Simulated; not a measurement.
# Lu2Ir2O7 (Fd-3m): the volume at zero pressure, part 4 of 4

Aim: the volume at which the pressure of Lu2Ir2O7 (Fd-3m) vanishes.

DFT r²SCAN, scalar-relativistic, plane waves, PAW. The steps go on from the part before.

**5. Volume adjusted, run 4**

Input file input.yaml:

```yaml
crystal:
  lattice:
    - [0.0, 5.0329839543, 5.0329839543]
    - [5.0329839543, 0.0, 5.0329839543]
    - [5.0329839543, 5.0329839543, 0.0]
  atoms:
    - { symbol: Lu, position: [0.125, 0.625, 0.625] }
    - { symbol: Lu, position: [0.625, 0.125, 0.625] }
    - { symbol: Lu, position: [0.625, 0.625, 0.125] }
    - { symbol: Lu, position: [0.625, 0.625, 0.625] }
    - { symbol: Ir, position: [0.625, 0.125, 0.125], spin: 0.54 }
    - { symbol: Ir, position: [0.125, 0.625, 0.125], spin: 0.54 }
    - { symbol: Ir, position: [0.125, 0.125, 0.625], spin: 0.54 }
    - { symbol: Ir, position: [0.125, 0.125, 0.125], spin: 0.54 }
    - { symbol: O, position: [0.2151882527, 0.2151882527, 0.7848117473] }
    - { symbol: O, position: [0.7848117473, 0.7848117473, 0.2151882527] }
    - { symbol: O, position: [0.2151882527, 0.7848117473, 0.2151882527] }
    - { symbol: O, position: [0.7848117473, 0.2151882527, 0.7848117473] }
    - { symbol: O, position: [0.7848117473, 0.2151882527, 0.2151882527] }
    - { symbol: O, position: [0.2151882527, 0.7848117473, 0.7848117473] }
    - { symbol: O, position: [0.0348117473, 0.0348117473, 0.4651882527] }
    - { symbol: O, position: [0.4651882527, 0.4651882527, 0.0348117473] }
    - { symbol: O, position: [0.0348117473, 0.4651882527, 0.0348117473] }
    - { symbol: O, position: [0.4651882527, 0.0348117473, 0.4651882527] }
    - { symbol: O, position: [0.4651882527, 0.0348117473, 0.0348117473] }
    - { symbol: O, position: [0.0348117473, 0.4651882527, 0.4651882527] }
    - { symbol: O, position: [0.75, 0.75, 0.75] }
    - { symbol: O, position: [0.5, 0.5, 0.5] }
basis:
  ecutwfc: 500
  ecutrho_ratio: 4
kpoints:
  mp_grid: { grid: [4, 4, 4] }
hamiltonian:
  xc: r2scan
scf:
  occupations: { method: gaussian, width: 0.05 }
output:
  forces: true
  stress: true
  eigenvalues: true
  populations: true
magnetization:
  spin_polarized: true
relax:
  f_tol: 0.01
  max_steps: 40
```

Started as:

```
dft run input.yaml --threads 8 --pin off --max-ram 22528MiB --backend cpu --events-out ev --progress --plain --runs-dir out
```

Log, shortened:

```text
Warning: output.stress: scf.convergence.dr2_threshold = 1e-7 eV (the SCF's general default) is looser than the 2.2e-9 eV advised for a printed stress (1e-10 eV for each atom of the cell: 22). What an SCF threshold leaves in a stress goes as its square root, and in the free energy as the [...]
Warning: RAYON_NUM_THREADS=8 ignored (pool sized by the plan → 8); use --threads N
[...]
     3     Lu     23.8779     0.0126
     4     Ir     15.4985     0.6651
     5     Ir     15.4985     0.6651
     6     Ir     15.4985     0.6651
     7     Ir     15.4985     0.6651
     8      O      6.7008     0.1053
     9      O      6.7008     0.1053
    10      O      6.7008     0.1053
    11      O      6.7008     0.1053
    12      O      6.7008     0.1053
    13      O      6.7008     0.1053
    14      O      6.7008     0.1053
    15      O      6.7008     0.1053
    16      O      6.7008     0.1053
    17      O      6.7008     0.1053
    18      O      6.7008     0.1053
    19      O      6.7008     0.1053
    20      O      6.6708     0.0024
    21      O      6.6708     0.0024
  spilling = 0.002949 (of n_electrons = 252.000000)
```

Wall time 94 s (8 threads of Intel Xeon at 2.50GHz (Skylake/Cascade Lake), shared host); peak memory 2.9 GiB.

The steps of the relaxation:

| step | energy from step 1 (meV/atom) | largest force component (eV/Å) |
| --- | --- | --- |
| 1 | 0.0 | 0.062 |
| 2 | -0.1 | 0.001 |
| 3 | -0.1 | 0.001 |

Step 1 is the start. The run keeps the 48 symmetry operations that it found, so it can't reach a distortion that breaks them.

Read off: volume 11.590 Å³/atom, pressure 0.01 GPa, a metal on this mesh, spin moments in the atoms' spheres Ir 0.49; O 0.09 μB.

**6. The runs together**

| run | functional | volume (Å³/atom) | pressure (GPa) | energy from the first of its functional (meV/atom) | k mesh |
| --- | --- | --- | --- | --- | --- |
| 1 | PBE | 11.879 | -0.07 | 0.0 | 4×4×4 |
| 2 | r2SCAN | 11.879 | -5.24 | 0.0 | 4×4×4 |
| 3 | r2SCAN | 11.464 | 2.52 | -3.8 | 4×4×4 |
| 4 | r2SCAN | 11.590 | 0.01 | -4.8 | 4×4×4 |

The functional changes along the chain: a cheaper one finds the volume first.

**7. Results**

This closing draws on all 4 parts. Changes of volume or cell count from the first structure of part 1.

| quantity | value |
| --- | --- |
| volume | 11.590 Å³/atom |
| pressure | 0.01 GPa |
| conventional cell | a = 10.066 Å, b = 10.066 Å, c = 10.066 Å, α = 90.00°, β = 90.00°, γ = 90.00° |
| gap on the mesh | none (metal) |
| moments in the spheres | Ir 0.49; O 0.09 μB |

The volume went from 11.69 to 11.59 Å³/atom (-0.8 %), where 0.01 GPa is left. Only the order of the starting moments is followed; others weren't tried in this session. Spin–orbit coupling is left out, though the cell holds Ir; in elements this heavy it can shift levels and gaps by tenths of an eV.
